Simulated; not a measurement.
# CH9AlSi3: molecular dynamics

The plan is to follow the molecule's vibrations and see whether its bonds hold. The start is relaxed first. Runs: 250 steps of 0.5 fs at constant energy, with velocities drawn for 300 K; 120 steps of 3 fs under a Langevin thermostat at 700 K. SMILES of the start: [AlH2][SiH2][SiH]1C[SiH2]1.

Program: an electronic-structure code. Level of theory: RKS PBE0-D4/STO-3G. These are calculated values, not measurements.

**1. The structure to begin with**

Bond lengths: Al1–Si2 2.387 Å, Si2–Si3 2.227 Å, Si3–C4 1.913 Å, Si3–Si5 2.314 Å, C4–Si5 1.802 Å, Al1–H6 1.656 Å, Al1–H7 1.553 Å, Si2–H8 1.425 Å, Si2–H9 1.455 Å, Si3–H10 1.428 Å, C4–H11 1.119 Å, C4–H12 1.131 Å, Si5–H13 1.478 Å, Si5–H14 1.423 Å. Angles (14 of 27 angles, heavy atoms first): Al1–Si2–Si3 110.7°, Si2–Si3–C4 114.4°, Si2–Si3–Si5 111.9°, C4–Si3–Si5 49.4°, Si3–C4–Si5 77.0°, Si3–Si5–C4 53.7°, Al1–Si2–H8 109.4°, Al1–Si2–H9 108.1°, Si3–Si2–H8 109.1°, Si3–Si2–H9 110.3°, Si2–Al1–H6 116.6°, Si2–Al1–H7 122.3°, Si2–Si3–H10 126.1°, C4–Si3–H10 117.0°.

Coordinates:

```xyz
14

Al   -0.2260    1.8161    1.6861
Si   -1.5055    1.0948   -0.1957
Si   -0.6524   -0.7727   -1.0581
C     0.5304   -1.7152    0.1126
Si    1.6585   -0.7952   -0.9489
H    -0.7283    3.2032    2.4377
H     1.0398    1.0565    2.1696
H    -2.8490    0.8484    0.2112
H    -1.4932    2.1595   -1.1870
H    -1.1666   -1.4936   -2.1786
H     0.4471   -2.8188   -0.0498
H     0.4260   -1.3711    1.1852
H     2.2055    0.3842   -0.2456
H     2.3009   -1.6253   -1.9097
```

**2. Preparing the start**

The input, input.yaml:

```yaml
crystal:
  periodic: [false, false, false]
  atoms:
    - { symbol: Al, position_ang: [-0.226, 1.8161, 1.6861] }
    - { symbol: Si, position_ang: [-1.5055, 1.0948, -0.1957] }
    - { symbol: Si, position_ang: [-0.6524, -0.7727, -1.0581] }
    - { symbol: C, position_ang: [0.5304, -1.7152, 0.1126] }
    - { symbol: Si, position_ang: [1.6585, -0.7952, -0.9489] }
    - { symbol: H, position_ang: [-0.7283, 3.2032, 2.4377] }
    - { symbol: H, position_ang: [1.0398, 1.0565, 2.1696] }
    - { symbol: H, position_ang: [-2.849, 0.8484, 0.2112] }
    - { symbol: H, position_ang: [-1.4932, 2.1595, -1.187] }
    - { symbol: H, position_ang: [-1.1666, -1.4936, -2.1786] }
    - { symbol: H, position_ang: [0.4471, -2.8188, -0.0498] }
    - { symbol: H, position_ang: [0.426, -1.3711, 1.1852] }
    - { symbol: H, position_ang: [2.2055, 0.3842, -0.2456] }
    - { symbol: H, position_ang: [2.3009, -1.6253, -1.9097] }
basis:
  gaussian: { orbitals: STO-3G }
hamiltonian:
  xc: pbe0
  dispersion: d4
relax:
  f_tol: 0.02
  max_steps: 40
scf:
  lower_state_search: "off"
```

On the command line:

```bash
$ dft run input.yaml --threads 1 --pin off --max-ram 2048MiB --backend cpu --events-out ev --progress --plain --runs-dir out
```

The program printed, cut to the lines that bear on the results:

```text
Warning: RAYON_NUM_THREADS=1 ignored (pool sized by the plan → 1); use --threads N
[...]
Functional definition: PBE0
[...]
651 factors; integrals over basis functions are off by at most 1.1e-5 eV
[...]
mean field -31031.46676937 eV, -1140.3853698907 hartree, gradient 2.8e-6 eV, S^2 0.000000; 0 other end points of the search recorded, 0 dependent functions left out
[...]
reference -31031.46678983 eV, -1140.3853706427 hartree; 35, 35 occupied and 15, 15 virtual orbitals, 651 factors
relax step   1: F+E_penalty+E_count = -31031.83137060 eV  Δ(F+E_penalty+E_count) = +0.000e0 eV  max|allowed force component| = 3.211e0 eV/Å  Δτ_max = 0.0000 Å  (13 SCF iters, accepted)
[...]
relax step   3: F+E_penalty+E_count = -31032.85989604 eV  Δ(F+E_penalty+E_count) = -1.775e-1 eV  max|allowed force component| = 2.826e-1 eV/Å  Δτ_max = 0.1045 Å  (17 SCF iters, accepted)
[...]
relax step   5: F+E_penalty+E_count = -31032.88149019 eV  Δ(F+E_penalty+E_count) = -5.976e-3 eV  max|allowed force component| = 1.200e-1 eV/Å  Δτ_max = 0.1726 Å  (16 SCF iters, accepted)
[...]
relax step   7: F+E_penalty+E_count = -31032.89209210 eV  Δ(F+E_penalty+E_count) = -2.890e-3 eV  max|allowed force component| = 5.111e-2 eV/Å  Δτ_max = 0.0678 Å  (16 SCF iters, accepted)
[...]
relax step   9: F+E_penalty+E_count = -31032.89311669 eV  Δ(F+E_penalty+E_count) = -2.706e-4 eV  max|allowed force component| = 3.395e-2 eV/Å  Δτ_max = 0.0177 Å  (12 SCF iters, accepted)
[...]
Total energy: -31032.89326812 eV, -1140.4377927529 hartree
Atom 0 at    -0.442305     1.979248     1.787778 Å, force    -0.002587     0.003666    -0.001284 eV/Å
Atom 1 at    -1.451409     1.166799    -0.101087 Å, force    -0.000157     0.000121     0.001270 eV/Å
Atom 2 at    -0.463148    -0.616310    -1.019300 Å, force    -0.002435     0.003243    -0.001436 eV/Å
Atom 3 at     0.540256    -1.764524     0.096173 Å, force    -0.003584    -0.008888    -0.007694 eV/Å
Atom 4 at     1.686397    -0.899588    -1.111933 Å, force     0.004593    -0.000070     0.005805 eV/Å
Atom 5 at    -0.893075     3.282805     2.380467 Å, force    -0.000388    -0.001275     0.001277 eV/Å
Atom 6 at     0.672370     1.223825     2.450164 Å, force     0.002878    -0.001685     0.000787 eV/Å
Atom 7 at    -2.826003     0.795492     0.167433 Å, force     0.000876    -0.000056     0.000206 eV/Å
Atom 8 at    -1.553890     2.181544    -1.129376 Å, force     0.001276    -0.002704    -0.000435 eV/Å
Atom 9 at    -1.234180    -1.352992    -1.995984 Å, force     0.000365    -0.000299    -0.000742 eV/Å
Atom 10 at     0.390995    -2.837365    -0.021535 Å, force     0.000583     0.000750     0.004052 eV/Å
Atom 11 at     0.629816    -1.502654     1.150421 Å, force     0.001957     0.006333    -0.000772 eV/Å
Atom 12 at     2.603047     0.048262    -0.526160 Å, force    -0.001084     0.000533     0.000123 eV/Å
Atom 13 at     2.328329    -1.733741    -2.098063 Å, force    -0.002293     0.000331    -0.001159 eV/Å
Dipole moment:    -0.024751     0.231667     0.064184 e Å
Checks for a lower state left out: stability, starts, cluster_reference, orbital_swaps, neighbouring_geometries, increment
```

Wall time 27 s (1 thread of Arm Neoverse V2, shared host); peak memory 0.12 GiB.

Relaxation path:

```csv
step,energy from step 1 (eV),largest force component (eV/Å)
1,0.0000,3.2108
2,-0.8510,2.0164
3,-1.0285,0.2826
4,-1.0441,0.0854
5,-1.0501,0.1200
6,-1.0578,0.0946
7,-1.0607,0.0511
8,-1.0615,0.0446
9,-1.0617,0.0339
10,-1.0618,0.0231
11,-1.0619,0.0089
```

Step 1 is the start.

After: Bond lengths: Al1–Si2 2.290 Å, Si2–Si3 2.236 Å, Si3–C4 1.889 Å, Si3–Si5 2.170 Å, C4–Si5 1.877 Å, Al1–H6 1.501 Å, Al1–H7 1.501 Å, Si2–H8 1.449 Å, Si2–H9 1.448 Å, Si3–H10 1.446 Å, C4–H11 1.090 Å, C4–H12 1.090 Å, Si5–H13 1.443 Å, Si5–H14 1.442 Å. Angles (14 of 27 angles, heavy atoms first): Al1–Si2–Si3 115.3°, Si2–Si3–C4 118.5°, Si2–Si3–Si5 124.0°, C4–Si3–Si5 54.5°, Si3–C4–Si5 70.4°, Si3–Si5–C4 55.1°, Al1–Si2–H8 110.9°, Al1–Si2–H9 111.6°, Si3–Si2–H8 106.9°, Si3–Si2–H9 107.4°, Si2–Al1–H6 120.1°, Si2–Al1–H7 120.8°, Si2–Si3–H10 116.6°, C4–Si3–H10 111.9°.

**3. Run 1**

250 steps of 0.5 fs at constant energy, with velocities drawn for 300 K, from the relaxed start.

The input, input.yaml:

```yaml
crystal:
  periodic: [false, false, false]
  atoms:
    - { symbol: Al, position_ang: [-0.442305, 1.979248, 1.787778] }
    - { symbol: Si, position_ang: [-1.451409, 1.166799, -0.101087] }
    - { symbol: Si, position_ang: [-0.463148, -0.61631, -1.0193] }
    - { symbol: C, position_ang: [0.540256, -1.764524, 0.096173] }
    - { symbol: Si, position_ang: [1.686397, -0.899588, -1.111933] }
    - { symbol: H, position_ang: [-0.893075, 3.282805, 2.380467] }
    - { symbol: H, position_ang: [0.67237, 1.223825, 2.450164] }
    - { symbol: H, position_ang: [-2.826003, 0.795492, 0.167433] }
    - { symbol: H, position_ang: [-1.55389, 2.181544, -1.129376] }
    - { symbol: H, position_ang: [-1.23418, -1.352992, -1.995984] }
    - { symbol: H, position_ang: [0.390995, -2.837365, -0.021535] }
    - { symbol: H, position_ang: [0.629816, -1.502654, 1.150421] }
    - { symbol: H, position_ang: [2.603047, 0.048262, -0.52616] }
    - { symbol: H, position_ang: [2.328329, -1.733741, -2.098063] }
basis:
  gaussian: { orbitals: STO-3G }
hamiltonian:
  xc: pbe0
  dispersion: d4
md:
  timestep: 0.5
  n_steps: 250
  ensemble: nve
  temperature: 300.0
  initial_velocities: maxwell_boltzmann
  seed: 698726
scf:
  lower_state_search: "off"
```

On the command line:

```bash
$ dft run input.yaml --threads 1 --pin off --max-ram 2048MiB --backend cpu --events-out ev --progress --plain --runs-dir out
```

The program printed, cut to the lines that bear on the results:

```text
Warning: RAYON_NUM_THREADS=1 ignored (pool sized by the plan → 1); use --threads N
[...]
[... 1 set-up line as earlier in the session ...]
[...]
649 factors; integrals over basis functions are off by at most 1.4e-5 eV
[...]
mean field -31032.54392295 eV, -1140.4249545547 hartree, gradient 1.6e-6 eV, S^2 0.000000; 0 other end points of the search recorded, 0 dependent functions left out
[...]
reference -31032.54394378 eV, -1140.4249553201 hartree; 35, 35 occupied and 15, 15 virtual orbitals, 649 factors
md step     0: t =     0.00 fs  T =   300.0 K  F+E_penalty+E_count = -31032.89324689 eV  E_kin = 0.465336 eV  conserved = -31032.42791090 eV  (13 SCF iters)
[...]
md step    17: t =     8.50 fs  T =    71.8 K  F+E_penalty+E_count = -31032.53825188 eV  E_kin = 0.111334 eV  conserved = -31032.42691822 eV  (12 SCF iters, 3 dispersion substeps)
[...]
md step    34: t =    17.00 fs  T =   169.0 K  F+E_penalty+E_count = -31032.68948986 eV  E_kin = 0.262105 eV  conserved = -31032.42738474 eV  (12 SCF iters, 3 dispersion substeps)
[...]
md step    51: t =    25.50 fs  T =   168.3 K  F+E_penalty+E_count = -31032.68859073 eV  E_kin = 0.261103 eV  conserved = -31032.42748768 eV  (12 SCF iters, 3 dispersion substeps)
[...]
md step    67: t =    33.50 fs  T =   128.9 K  F+E_penalty+E_count = -31032.62714393 eV  E_kin = 0.200003 eV  conserved = -31032.42714125 eV  (12 SCF iters, 3 dispersion substeps)
md step    68: t =    34.00 fs  T =   130.4 K  F+E_penalty+E_count = -31032.62943801 eV  E_kin = 0.202324 eV  conserved = -31032.42711362 eV  (12 SCF iters, 3 dispersion substeps)
```

**4. The output, continued: dynamics from the start**

Output, continued, cut to the lines that bear on the results:

```text
md step    69: t =    34.50 fs  T =   134.0 K  F+E_penalty+E_count = -31032.63502055 eV  E_kin = 0.207890 eV  conserved = -31032.42713062 eV  (12 SCF iters, 3 dispersion substeps)
[...]
md step    92: t =    46.00 fs  T =   138.4 K  F+E_penalty+E_count = -31032.64184166 eV  E_kin = 0.214726 eV  conserved = -31032.42711599 eV  (12 SCF iters, 3 dispersion substeps)
[...]
md step   115: t =    57.50 fs  T =   152.4 K  F+E_penalty+E_count = -31032.66368785 eV  E_kin = 0.236458 eV  conserved = -31032.42723007 eV  (12 SCF iters, 3 dispersion substeps)
[...]
md step   138: t =    69.00 fs  T =   135.8 K  F+E_penalty+E_count = -31032.63790240 eV  E_kin = 0.210592 eV  conserved = -31032.42731032 eV  (12 SCF iters, 3 dispersion substeps)
[...]
md step   159: t =    79.50 fs  T =   187.9 K  F+E_penalty+E_count = -31032.71904765 eV  E_kin = 0.291502 eV  conserved = -31032.42754611 eV  (12 SCF iters, 3 dispersion substeps)
md step   160: t =    80.00 fs  T =   187.1 K  F+E_penalty+E_count = -31032.71778010 eV  E_kin = 0.290211 eV  conserved = -31032.42756928 eV  (12 SCF iters, 3 dispersion substeps)
```

**5. The output, continued: dynamics from the start**

The log, continued, cut to the lines that bear on the results:

```text
md step   161: t =    80.50 fs  T =   183.7 K  F+E_penalty+E_count = -31032.71250840 eV  E_kin = 0.284967 eV  conserved = -31032.42754178 eV  (12 SCF iters, 3 dispersion substeps)
[...]
md step   180: t =    90.00 fs  T =   123.6 K  F+E_penalty+E_count = -31032.61872899 eV  E_kin = 0.191674 eV  conserved = -31032.42705470 eV  (12 SCF iters, 3 dispersion substeps)
[...]
md step   199: t =    99.50 fs  T =   166.1 K  F+E_penalty+E_count = -31032.68518021 eV  E_kin = 0.257674 eV  conserved = -31032.42750578 eV  (12 SCF iters, 3 dispersion substeps)
[...]
md step   218: t =   109.00 fs  T =   119.5 K  F+E_penalty+E_count = -31032.61250954 eV  E_kin = 0.185360 eV  conserved = -31032.42714997 eV  (12 SCF iters, 3 dispersion substeps)
[...]
Atom 6 at     0.442321     1.280524     2.607378 Å, force     0.133289    -0.059723     0.217821 eV/Å
Atom 7 at    -2.873092     0.817345     0.433935 Å, force     0.130757    -0.641131    -0.068321 eV/Å
Atom 8 at    -1.890517     2.247694    -0.888303 Å, force     0.395671    -0.368026    -0.481248 eV/Å
Atom 9 at    -1.075855    -1.263327    -2.068181 Å, force    -0.115415     0.179336    -0.121159 eV/Å
Atom 10 at     0.260667    -2.967004    -0.401039 Å, force     0.089812     0.204254     0.065763 eV/Å
Atom 11 at     0.645401    -1.955030     1.029095 Å, force    -0.051405     0.228455    -0.255125 eV/Å
Atom 12 at     2.673693    -0.193452    -0.398890 Å, force     0.425114     0.415678     0.409360 eV/Å
Atom 13 at     2.377683    -1.609154    -2.277268 Å, force    -0.371110     0.224060     0.504133 eV/Å
Dipole moment:     0.012151     0.192945     0.026557 e Å
Checks for a lower state left out: stability, starts, cluster_reference, orbital_swaps, neighbouring_geometries, increment
```

Wall time 8.7 min (1 thread of Arm Neoverse V2, shared host); peak memory 0.11 GiB.

**6. The trajectory**

One step in 13; energies are changes from step 0:

```csv
time (fs),T (K),potential energy change (meV/atom),total energy change (meV/atom)
0.0,300,0.0,0.00
6.5,136,18.3,0.03
13.0,102,22.0,0.04
19.5,198,11.3,0.02
26.0,159,15.6,0.04
32.5,131,18.8,0.04
39.0,176,13.8,0.04
45.5,143,17.5,0.05
52.0,133,18.6,0.06
58.5,149,16.8,0.05
65.0,113,20.8,0.06
71.5,153,16.3,0.05
78.0,179,13.4,0.05
84.5,150,16.6,0.05
91.0,134,18.4,0.05
97.5,165,15.0,0.03
104.0,127,19.2,0.04
110.5,141,17.7,0.04
117.0,187,12.5,0.03
123.5,117,20.3,0.05
125.0,108,21.3,0.05
```

time (fs), T (K) and a bar:
```
      0.0        300 ##############################
      5.5        166 #############
     11.0         70 
     16.5        157 ###########
     21.5        180 ##############
     27.0        141 #########
     32.5        131 ########
     38.0        174 ##############
     43.5        168 #############
     49.0        139 #########
     54.5        160 ############
     60.0        152 ###########
     65.0        113 ######
     70.5        139 #########
     76.0        175 ##############
     81.5        171 #############
     87.0        146 ##########
     92.5        151 ###########
     98.0        168 #############
    103.5        129 ########
    108.5        115 ######
    114.0        174 ##############
    119.5        160 ############
    125.0        108 #####
```

Maxima of the velocity power spectrum (cm⁻¹, relative height; resolution about 530 cm⁻¹): 800 (100), 2670 (13).

**7. Snapshots as a file**

Extended XYZ, with forces in eV/Å:

```xyz
14
time_fs=18.0 T=190 dE=0.1707
Al   -0.460    2.010    1.782   -0.059   -0.141    0.056
Si   -1.427    1.119   -0.064   -0.203    0.527    0.175
Si   -0.457   -0.584   -1.057    0.363   -0.929    0.552
C     0.550   -1.782    0.093   -0.733    0.193   -0.127
Si    1.672   -0.918   -1.098    0.590    0.239   -0.999
H    -1.000    3.325    2.220    0.011    0.312    0.190
H     0.594    1.321    2.579    0.223   -0.069    0.121
H    -2.813    0.838    0.287    0.160   -0.027   -0.348
H    -1.430    2.163   -1.067   -0.332    0.035   -0.043
H    -1.202   -1.232   -2.109   -0.036   -0.170    0.055
H     0.426   -2.867    0.013   -0.028    0.243    0.047
H     0.612   -1.457    1.138   -0.029   -0.176   -0.196
H     2.665    0.032   -0.655    0.000   -0.084    0.171
H     2.145   -1.710   -2.220    0.073    0.048    0.346
14
time_fs=35.5 T=146 dE=0.2389
Al   -0.472    2.050    1.812    0.253    0.442    0.484
Si   -1.427    1.125   -0.039   -0.824   -0.374   -1.104
Si   -0.434   -0.623   -1.057   -0.981    1.019   -0.630
C     0.461   -1.759    0.056    1.199   -0.577    0.294
Si    1.703   -0.915   -1.142   -0.166   -0.315    1.243
H    -0.897    3.461    2.213    0.113   -0.542   -0.110
H     0.645    1.374    2.587   -0.352    0.109   -0.223
H    -2.779    0.581    0.067    0.234    0.220    0.539
H    -1.687    2.146   -1.046    0.327   -0.066    0.122
H    -1.209   -1.383   -2.032    0.129    0.362    0.100
H     0.281   -2.829   -0.080    0.127    0.181    0.201
H     0.543   -1.482    1.111   -0.014   -0.207   -0.177
H     2.688   -0.117   -0.430   -0.284    0.034   -0.273
H     2.323   -1.840   -2.025    0.239   -0.287   -0.465
14
time_fs=53.5 T=149 dE=0.2343
Al   -0.474    2.095    1.841   -0.065   -0.546   -1.013
Si   -1.460    1.119   -0.062    0.980    0.954    1.337
Si   -0.458   -0.592   -1.079    1.264   -0.565    0.489
C     0.547   -1.812    0.031   -0.856    0.108   -0.052
Si    1.722   -0.971   -1.125   -0.116    0.318   -0.801
H    -0.859    3.463    2.324   -0.050   -0.008   -0.022
H     0.545    1.301    2.602    0.026    0.034    0.125
H    -2.708    0.712    0.521   -0.505   -0.337   -0.364
H    -1.753    2.116   -1.060   -0.234    0.048   -0.143
H    -1.259   -1.209   -2.092   -0.180   -0.376   -0.184
H     0.370   -2.879   -0.113   -0.009    0.034    0.055
H     0.600   -1.561    1.091    0.043   -0.092   -0.023
H     2.538    0.049   -0.535    0.276    0.078    0.236
H     2.513   -1.777   -2.070   -0.575    0.350    0.360
14
time_fs=71.5 T=153 dE=0.2287
Al   -0.481    2.094    1.801   -0.276   -0.125    0.384
Si   -1.466    1.163   -0.010   -0.291   -1.674   -1.548
Si   -0.408   -0.599   -1.072   -0.852    0.351    0.827
C     0.520   -1.865    0.010    0.170    0.425   -0.315
Si    1.712   -0.961   -1.125    0.084    0.537    0.591
H    -0.941    3.428    2.263    0.028    0.421    0.018
H     0.428    1.308    2.680    0.294   -0.123    0.016
H    -2.720    0.463    0.299    0.282    0.535    0.248
H    -1.863    2.067   -1.086    0.165   -0.032    0.332
H    -1.224   -1.359   -2.022    0.271    0.436    0.114
H     0.360   -2.925   -0.167   -0.122   -0.086   -0.093
H     0.638   -1.677    1.072   -0.062    0.102    0.215
H     2.655   -0.057   -0.467   -0.251   -0.344   -0.321
H     2.233   -1.695   -2.216    0.560   -0.424   -0.467
14
time_fs=89.5 T=122 dE=0.2774
Al   -0.501    2.089    1.792    0.782    0.413   -0.120
Si   -1.461    1.100   -0.039   -0.263    1.462    1.186
Si   -0.409   -0.561   -0.988    0.118    0.080   -0.893
C     0.487   -1.868   -0.028    0.434   -0.218   -0.171
Si    1.722   -0.948   -1.147    0.009   -1.087   -0.133
H    -0.758    3.571    2.058   -0.060   -0.588    0.051
H     0.584    1.385    2.592   -0.433    0.140   -0.062
H    -2.775    0.770    0.431   -0.349   -0.628   -0.103
H    -1.779    2.160   -0.961    0.191   -0.060   -0.424
H    -1.061   -1.086   -2.148   -0.338   -0.297   -0.225
H     0.234   -2.897   -0.254    0.047   -0.276   -0.124
H     0.561   -1.744    1.046    0.150    0.166    0.270
H     2.775   -0.280   -0.463    0.240    0.426    0.371
H     2.327   -1.788   -2.195   -0.529    0.467    0.378
14
time_fs=107.0 T=113 dE=0.2904
Al   -0.476    2.100    1.771   -0.433    0.092    0.385
Si   -1.502    1.122   -0.004    0.262   -0.658   -0.798
Si   -0.410   -0.535   -0.989    0.621   -0.890   -0.175
C     0.530   -1.913   -0.075   -0.510   -0.165    0.550
Si    1.726   -0.972   -1.124   -0.018    1.234    0.383
H    -0.834    3.515    2.099    0.124    0.159    0.002
H     0.426    1.333    2.683    0.157   -0.066   -0.041
H    -2.798    0.471    0.121   -0.041    0.581    0.266
H    -1.543    1.949   -1.192   -0.472    0.423    0.284
H    -1.198   -1.067   -2.095    0.273    0.005    0.195
H     0.323   -2.965   -0.266   -0.069    0.015   -0.209
H     0.654   -1.771    0.999   -0.031    0.051    0.062
H     2.730   -0.184   -0.396   -0.339   -0.421   -0.396
H     2.203   -1.632   -2.282    0.475   -0.359   -0.508
14
time_fs=125.0 T=108 dE=0.2982
Al   -0.478    2.119    1.784    0.059   -0.541   -0.388
Si   -1.533    1.141   -0.017    0.254    0.549    0.476
Si   -0.374   -0.576   -1.008   -1.374    0.368    0.324
C     0.514   -1.957   -0.059    0.307    0.149   -0.258
Si    1.731   -0.959   -1.129    0.233   -0.989   -0.471
H    -0.629    3.560    2.123   -0.116    0.281    0.045
H     0.442    1.280    2.607    0.133   -0.060    0.218
H    -2.873    0.817    0.434    0.131   -0.641   -0.068
H    -1.891    2.248   -0.888    0.396   -0.368   -0.481
H    -1.076   -1.263   -2.068   -0.115    0.179   -0.121
H     0.261   -2.967   -0.401    0.090    0.204    0.066
H     0.645   -1.955    1.029   -0.051    0.229   -0.255
H     2.674   -0.194   -0.399    0.425    0.416    0.409
H     2.378   -1.609   -2.277   -0.371    0.224    0.504
```

Reading of run 1. The temperature starts at 300 K and averages 149 K in the second half, where it ranges from 108 to 189 K; a mean near half the start is what vibrations about a minimum give, since they share energy equally between motion and strain. The total energy strays from its start by at most 0.08 meV/atom, 0.5 % of the mean kinetic energy, which is good for a step of 0.5 fs. The bonds all hold.

[end of part 1 of 2]
